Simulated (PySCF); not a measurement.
**CASSCF(4,4)/3-21G (sfX2C, density fitting) run of CH5As (AsH2Me)**

What is the vertical singlet–triplet gap of CH5As (AsH2Me) at CASSCF(4,4)/3-21G (sfX2C, density fitting)? The job is set up through a Python script.

Program for the calculation: PySCF 2.14.0.

5 further runs of the same task are left out: 1 that didn't finish, 4 set aside as unsound or not needed.

### 1 The structure to begin with

The species is CH5As (7 atoms), meant as a singlet with charge 0. SMILES: `[H][As]([H])C`. The shape comes from GFN2-xTB, which is rough for such elements, and wasn't checked as a minimum.

Bond lengths: As1–C4 1.974 Å, As1–H2 1.502 Å, As1–H3 1.502 Å, C4–H5 1.090 Å, C4–H6 1.088 Å, C4–H7 1.090 Å. Angles: As1–C4–H5 109.4°, As1–C4–H6 112.2°, As1–C4–H7 109.4°, H2–As1–C4 94.6°, H3–As1–C4 94.7°, H5–C4–H6 108.9°, H5–C4–H7 107.9°, H6–C4–H7 108.9°, H2–As1–H3 89.1°.

### 2 Energy and one-electron properties at CASSCF(4,4)/3-21G (sfX2C, density fitting)

Contents of run.py:

```python
import numpy
from pyscf import gto, scf, mcscf, lo

mol = gto.M(
    atom=[
    ('As', (0.470100, 0.789770, 0.905630)),
    ('H', (1.694920, 0.846210, 0.038200)),
    ('H', (-0.135210, 1.890010, 0.080990)),
    ('C', (-0.382110, -0.666070, -0.119610)),
    ('H', (0.107030, -1.610710, 0.117350)),
    ('H', (-0.325250, -0.500170, -1.193270)),
    ('H', (-1.429490, -0.749050, 0.170720)),
],
    basis='3-21g',
    verbose=4,
    max_memory=1860,
    charge=0,
)

mf = mol.RHF()
mf = mf.x2c()
mf = mf.density_fit()
mf.kernel()

cas = mcscf.CASSCF(mf, 4, 4)
cas.fix_spin_(ss=0.0)
cas.kernel()
e_tot = cas.e_tot
print('Final energy', e_tot)
mf.analyze()
quad = mf.quad_moment()
occ = mf.mo_coeff[:, mf.mo_occ > 0]
iaos = lo.vec_lowdin(lo.iao.iao(mol, occ), mf.get_ovlp())
c = iaos.T @ mf.get_ovlp() @ occ
pop_iao, q_iao = scf.hf.mulliken_pop(lo.iao.reference_mol(mol), (c * mf.mo_occ[mf.mo_occ > 0]) @ c.T, numpy.eye(c.shape[0]), verbose=0)
print('IAO charges', numpy.round(q_iao, 4))
dm_corr = cas.make_rdm1()
dip_corr = scf.hf.dip_moment(mol, dm_corr)
cas.analyze()
```

Started as:

```
$ OMP_NUM_THREADS=1 python run.py
```

Output:

```text
PySCF version 2.14.0

[INPUT] num. atoms = 7
[INPUT] num. electrons = 44
[INPUT] charge = 0
[INPUT] spin (= nelec alpha-beta = 2S) = 0
[INPUT] symmetry False subgroup None
[INPUT] Mole.unit = angstrom
[INPUT] Symbol           X                Y                Z      unit          X                Y                Z       unit  Magmom
[INPUT]  1 As     0.470100000000   0.789770000000   0.905630000000 AA    0.888360251158   1.492449001398   1.711392670190 Bohr   0.0
[INPUT]  2 H      1.694920000000   0.846210000000   0.038200000000 AA    3.202934603048   1.599105143868   0.072187537958 Bohr   0.0
[INPUT]  3 H     -0.135210000000   1.890010000000   0.080990000000 AA   -0.255509869302   3.571601272689   0.153048918829 Bohr   0.0
[INPUT]  4 C     -0.382110000000  -0.666070000000  -0.119610000000 AA   -0.722083249458  -1.258689879789  -0.226030141759 Bohr   0.0
[INPUT]  5 H      0.107030000000  -1.610710000000   0.117350000000 AA    0.202257387112  -3.043800766098   0.221759360718 Bohr   0.0
[INPUT]  6 H     -0.325250000000  -0.500170000000  -1.193270000000 AA   -0.614633422015  -0.945184315724  -2.254953492660 Bohr   0.0
[INPUT]  7 H     -1.429490000000  -0.749050000000   0.170720000000 AA   -2.701344597805  -1.415499353605   0.322614043986 Bohr   0.0

[... 117 lines left out ...]
1-step CASSCF converged in  15 macro (254 JK  53 micro) steps
[... 7 lines left out ...]
Nuclear Repulsion Energy =             110.166950006434462
[... 3 lines left out ...]
DFT Exchange-Correlation Energy =      -88.531902275216680
[... 5 lines left out ...]
MO #4   energy= -50.3602917077957  occ= 2
[... 3 lines left out ...]
MO #8   energy= -5.88770031526506  occ= 2
[... 3 lines left out ...]
MO #12  energy= -2.00542395578491  occ= 2
[... 3 lines left out ...]
MO #16  energy= -0.971182709713707 occ= 2
[... 3 lines left out ...]
MO #20  energy= -0.469440697682521 occ= 2
[... 3 lines left out ...]
MO #24  energy= 0.175190658367641  occ= 0
[... 3 lines left out ...]
MO #28  energy= 0.338197170097342  occ= 0
[... 3 lines left out ...]
MO #32  energy= 0.76472428376444   occ= 0
[... 3 lines left out ...]
MO #36  energy= 1.26883928308383   occ= 0
[... 3 lines left out ...]
MO #40  energy= 1.38688255256694   occ= 0
[... 58 lines left out ...]
Natural orbital (expansion on meta-Lowdin AOs) in CAS space
[... 168 lines left out ...]
spop of 0 As 3py       -0.00000
spop of 0 As 3pz        0.00000
spop of 0 As 4px        0.00000
spop of 0 As 4py       -0.00000
spop of 0 As 4pz        0.00000
spop of 0 As 5px       -0.00000
spop of 0 As 5py       -0.00000
spop of 0 As 5pz       -0.00000
spop of 0 As 3dxy       0.00000
spop of 0 As 3dyz      -0.00000
spop of 0 As 3dz^2     -0.00000
spop of 0 As 3dxz       0.00000
spop of 0 As 3dx2-y2   -0.00000
spop of 1 H 1s         -0.00000
spop of 1 H 2s          0.00000
spop of 2 H 1s         -0.00000
spop of 2 H 2s         -0.00000
spop of 3 C 1s         -0.00000
spop of 3 C 2s         -0.00000
spop of 3 C 3s          0.00000
spop of 3 C 2px        -0.00000
spop of 3 C 2py        -0.00000
spop of 3 C 2pz        -0.00000
spop of 3 C 3px        -0.00000
spop of 3 C 3py         0.00000
spop of 3 C 3pz        -0.00000
spop of 4 H 1s         -0.00000
spop of 4 H 2s          0.00000
spop of 5 H 1s          0.00000
spop of 5 H 2s         -0.00000
spop of 6 H 1s         -0.00000
spop of 6 H 2s          0.00000
Mulliken atomic spins:
spin of  0As =      0.00000
spin of  1H =      0.00000
spin of  2H =      0.00000
spin of  3C =      0.00000
spin of  4H =      0.00000
spin of  5H =      0.00000
spin of  6H =      0.00000
```

Wall time 12 s (1 thread of Intel Xeon Platinum 8375C at 2.90GHz (Ice Lake), shared host); peak memory 0.14 GiB.

Atomic charges (e):

```tsv
atom	Mulliken	IAO
As1	+0.483	+0.339
H2	-0.096	-0.086
H3	-0.096	-0.086
C4	-0.972	-0.613
H5	+0.225	+0.149
H6	+0.232	+0.149
H7	+0.224	+0.149
```

### 3 The triplet

Contents of run.py:

```python
import numpy
from pyscf import gto, scf, mcscf, lo

mol = gto.M(
    atom=[
    ('As', (0.470100, 0.789770, 0.905630)),
    ('H', (1.694920, 0.846210, 0.038200)),
    ('H', (-0.135210, 1.890010, 0.080990)),
    ('C', (-0.382110, -0.666070, -0.119610)),
    ('H', (0.107030, -1.610710, 0.117350)),
    ('H', (-0.325250, -0.500170, -1.193270)),
    ('H', (-1.429490, -0.749050, 0.170720)),
],
    spin=2,
    basis='3-21g',
    verbose=4,
    max_memory=1860,
)

myscf = scf.ROHF(mol)
myscf = myscf.sfx2c1e()
myscf = myscf.density_fit()
myscf.kernel()
if not myscf.converged:
    myscf = myscf.newton().run(myscf.mo_coeff, myscf.mo_occ)

cas = mcscf.CASSCF(myscf, 4, 4)
cas.fix_spin_(ss=2.0)
cas.kernel()
etot = cas.e_tot
print('E = %.10f Eh' % etot)
myscf.analyze()
quad = myscf.quad_moment()
occ = myscf.mo_coeff[:, myscf.mo_occ > 0]
iaos = lo.vec_lowdin(lo.iao.iao(mol, occ), myscf.get_ovlp())
c = iaos.T @ myscf.get_ovlp() @ occ
pop_iao, q_iao = scf.hf.mulliken_pop(lo.iao.reference_mol(mol), (c * myscf.mo_occ[myscf.mo_occ > 0]) @ c.T, numpy.eye(c.shape[0]), verbose=0)
print('IAO charges', numpy.round(q_iao, 4))
dm_corr = cas.make_rdm1()
dip_corr = scf.hf.dip_moment(mol, dm_corr)
cas.analyze()
```

Started as:

```
$ OMP_NUM_THREADS=1 python run.py
```

Output:

```text
PySCF version 2.14.0

[INPUT] num. atoms = 7
[INPUT] num. electrons = 44
[INPUT] charge = 0
[INPUT] spin (= nelec alpha-beta = 2S) = 2
[INPUT] symmetry False subgroup None
[INPUT] Mole.unit = angstrom
[INPUT] Symbol           X                Y                Z      unit          X                Y                Z       unit  Magmom
[INPUT]  1 As     0.470100000000   0.789770000000   0.905630000000 AA    0.888360251158   1.492449001398   1.711392670190 Bohr   0.0
[INPUT]  2 H      1.694920000000   0.846210000000   0.038200000000 AA    3.202934603048   1.599105143868   0.072187537958 Bohr   0.0
[INPUT]  3 H     -0.135210000000   1.890010000000   0.080990000000 AA   -0.255509869302   3.571601272689   0.153048918829 Bohr   0.0
[INPUT]  4 C     -0.382110000000  -0.666070000000  -0.119610000000 AA   -0.722083249458  -1.258689879789  -0.226030141759 Bohr   0.0
[INPUT]  5 H      0.107030000000  -1.610710000000   0.117350000000 AA    0.202257387112  -3.043800766098   0.221759360718 Bohr   0.0
[INPUT]  6 H     -0.325250000000  -0.500170000000  -1.193270000000 AA   -0.614633422015  -0.945184315724  -2.254953492660 Bohr   0.0
[INPUT]  7 H     -1.429490000000  -0.749050000000   0.170720000000 AA   -2.701344597805  -1.415499353605   0.322614043986 Bohr   0.0

[... 53 lines left out ...]
converged SCF energy = -2283.05959839803
[... 69 lines left out ...]
1-step CASSCF converged in  15 macro (170 JK  42 micro) steps
[... 6 lines left out ...]
Total Energy =                       -2283.059598398029721
[... 1 line left out ...]
One-electron Energy =                -3396.506621344305586
[... 1 line left out ...]
Two-electron Coulomb Energy =         1091.803512498344617
[... 4 lines left out ...]
MO #1   energy= -434.822711544913  | -434.824483920549  | -434.820939169277  occ= 2
[... 1 line left out ...]
MO #3   energy= -50.4099209932004  | -50.413384494372   | -50.4064574920286  occ= 2
[... 53 lines left out ...]
Dipole moment(X, Y, Z, Debye): -0.08397, -0.16184,  0.36891
[... 5 lines left out ...]
Natural orbital (expansion on meta-Lowdin AOs) in CAS space
[... 172 lines left out ...]
spop of 0 As 3py        0.00000
spop of 0 As 3pz        0.00001
spop of 0 As 4px        0.12631
spop of 0 As 4py        0.41515
spop of 0 As 4pz        0.65354
spop of 0 As 5px        0.00921
spop of 0 As 5py        0.03363
spop of 0 As 5pz        0.00268
spop of 0 As 3dxy       0.00040
spop of 0 As 3dyz       0.00057
spop of 0 As 3dz^2      0.00001
spop of 0 As 3dxz       0.00013
spop of 0 As 3dx2-y2    0.00009
spop of 1 H 1s          0.02246
spop of 1 H 2s          0.00511
spop of 2 H 1s          0.08221
spop of 2 H 2s          0.00918
spop of 3 C 1s          0.00001
spop of 3 C 2s          0.11452
spop of 3 C 3s          0.01037
spop of 3 C 2px         0.04718
spop of 3 C 2py         0.13263
spop of 3 C 2pz         0.08379
spop of 3 C 3px         0.00375
spop of 3 C 3py         0.00993
spop of 3 C 3pz         0.00511
spop of 4 H 1s          0.00115
spop of 4 H 2s          0.00101
spop of 5 H 1s          0.03133
spop of 5 H 2s          0.00181
spop of 6 H 1s          0.00169
spop of 6 H 2s          0.00091
Mulliken atomic spins:
spin of  0As =      1.43583
spin of  1H =      0.02757
spin of  2H =      0.09139
spin of  3C =      0.40730
spin of  4H =      0.00217
spin of  5H =      0.03314
spin of  6H =      0.00260
```

It took 7.2 s on 1 thread of Intel Xeon Platinum 8375C at 2.90GHz (Ice Lake), shared host; peak memory 0.14 GiB.

Atomic charges (e):

```tsv
atom	Mulliken	IAO
As1	+0.374	+0.498
H2	-0.053	-0.086
H3	-0.052	-0.086
C4	-0.900	-0.747
H5	+0.210	+0.140
H6	+0.211	+0.140
H7	+0.210	+0.140
```

### 4 Outcome

Level: CASSCF(4,4)/3-21G (sfX2C, density fitting).

| quantity | value |
| --- | --- |
| singlet: total energy | -2283.29630 Eh |
| singlet: dipole moment (correlated density) | 0.89 D |
| singlet: HOMO energy (Hartree–Fock orbitals) | -9.73 eV |
| singlet: LUMO energy (Hartree–Fock orbitals) | 4.57 eV |
| singlet: HOMO–LUMO gap (Hartree–Fock orbitals) | 14.30 eV |
| triplet: total energy | -2283.07686 Eh |
| triplet: dipole moment (correlated density) | 0.35 D |
| vertical energy of the triplet above the singlet | 5.971 eV |

At this shape the triplet lies 5.97 eV (138 kcal/mol) above the singlet. The basis (singlet) was contracted for non-relativistic atoms, which limits what the relativistic Hamiltonian can do in the core. Mulliken charges (triplet) of the mean-field density run from -0.90 on C4 to +0.37 on As1; they depend strongly on the basis. The basis (triplet) was contracted for non-relativistic atoms, which limits what the relativistic Hamiltonian can do in the core.
